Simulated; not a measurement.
# BaIr3: one candidate structure, part 2 of 2

Where does BaIr3 go from the start given, Cu3Pd type (P4/mmm, No. 123)?

DFT PBE, scalar-relativistic, plane waves, PAW. The steps go on from the part before.

## (4) Changed: ecutrho_ratio 12, xc rpbe, accuracy low

The input, input.yaml:

```yaml
crystal:
  lattice:
    - [4.2219644602, 0.0, 0.0]
    - [0.0, 4.2219644602, 0.0]
    - [0.0, 0.0, 4.2214737487]
  atoms:
    - { symbol: Ba, position: [0.0, 0.0, 0.0] }
    - { symbol: Ir, position: [0.0, 0.5, 0.5] }
    - { symbol: Ir, position: [0.5, 0.0, 0.5] }
    - { symbol: Ir, position: [0.5, 0.5, 0.0] }
basis:
  ecutwfc: 420
  ecutrho_ratio: 12
kpoints:
  mp_grid: { grid: [12, 12, 12] }
hamiltonian:
  xc: rpbe
scf:
  occupations: { method: gaussian, width: 0.1 }
output:
  forces: true
  eigenvalues: true
  stress: true
accuracy: low
```

Started as:

```console
> dft run input.yaml --threads 1 --pin off --max-ram 2560MiB --backend cpu --events-out ev --progress --plain --runs-dir out
```

Output (excerpt; [...] marks lines left out):

```text
Warning: RAYON_NUM_THREADS=1 ignored (pool sized by the plan → 1); use --threads N
[...]
Pseudopotentials: kind: paw
Pseudopotential: Ba, paw, valence charge 10, recommended cutoff 420 eV (normal), Ba.paw
Pseudopotential: Ir, paw, valence charge 17, recommended cutoff 420 eV (normal), Ir.paw
Functional definition: RPBE
[...]
Crystal: 4 atoms, lattice volume = 75.248 Å³
Basis set: ecut = 420 eV, 1419 PW (Γ), exchange–correlation on 100×100×100 points (8 copies of the dense FFT grid, shifted against one another)
Bands: 37, of which v1, the nominal top of the filled ones, is band 31 counted from 1 (30 counted from 0)
Symmetry: 16 space group operations
Space group: P4/mmm (ITA 123), of the structure as read, at distance tolerance 4.2e-5 Å
k-points: 196 of 1728
[...]
SCF iter   1: F=—  HF=-41802.125524 eV  |F-HF|=—  |Δ(HF+E_count)|=         —  Δρ=9.66e-3  dr2=4.22e-2  ethr=1.77e-3  ⟨swp⟩=6.8  Hψ=29289  notcnv=0
[...]
SCF iter   7: F=-41802.118825 eV  HF=-41802.118825 eV  |F-HF|=1.78e-9  |Δ(HF+E_count)|=   1.92e-8  Δρ=2.84e-6  dr2=5.96e-9  ethr=1.64e-10  ⟨swp⟩=8.9  Hψ=34292  notcnv=0
[...]
SCF converged after 7 iterations
Free energy (F): -41802.118825 eV
[...]
E sigma→0 (E₀):  -41802.107610 eV
Entropy (-TS):   -0.022430 eV (-5.607 meV/atom)
Fermi energy:    18.310440 eV
[...]
--- Forces (eV/Å), atoms counted from 1 ---
  atom   1  Ba    -0.00000000    -0.00000000     0.00000000
  atom   2  Ir     0.00000000    -0.00000000     0.00000000
  atom   3  Ir     0.00000000     0.00000000     0.00000000
  atom   4  Ir     0.00000000    -0.00000000     0.00000000
[...]
--- Stress (GPa, compression-positive) ---
        3.028262       0.000000       0.000000
        0.000000       3.028262       0.000000
        0.000000       0.000000       3.036176
  P = ⅓ Tr σ = 3.0309 GPa (30.309 kbar)
--- Band table (eV; the first three rows and the last of 196) ---
[...]
```

It took 28 s on 1 thread of Arm Neoverse V2, shared host; peak memory 0.72 GiB.

```tsv
run	ending	energy change	pressure (GPa)	gap (eV)	force (eV/Å)	cycles	time
step 3	converged	-	0.0	0.00	0.00	-	2.5 min
variant	converged	not comparable	3.0	0.00	0.00	7	28 s
```

A change of functional puts the total energy on another scale; the pressure goes from 0.0 to 3.0 GPa. The numerical grids and accuracy level changed too.

## (5) What came out

The summary covers parts 1 to 2. Changes of volume or cell count from the first structure of part 1.

Formation energies count from the elements, computed with the same settings in runs not shown here.

Rows marked E are candidates relaxed earlier by the same steps.

```
candidate                                   start  space group at the end  atoms  volume (Å³/atom)  energy above the lowest (meV/atom)  gap on the mesh (eV)  formation energy (eV/atom)
       E2  Ni3Sn (D0_19) type (P6_3/mmc, No. 194)                P6_3/mmc      8             24.14                                 0.0                  0.00                      +0.568
       E1      Cu3Au (L1_2) type (Pm-3m, No. 221)                   Pm-3m      4             18.81                               247.4                  0.00                      +0.815
        A            Cu3Pd type (P4/mmm, No. 123)                   Pm-3m      4             18.81                               247.4                  0.00                      +0.815
```

The lowest is E2, in P6_3/mmc; E1 follows 247 meV/atom higher. The ranking holds among these candidates alone. Candidate A ended in another space group than at the start: P4/mmm to Pm-3m. The lowest formation energy here, +0.57 eV/atom, is positive, so the elements lie lower than the structures tried; another structure of the compound can lie lower. The runs treat Ir without spin-orbit coupling.
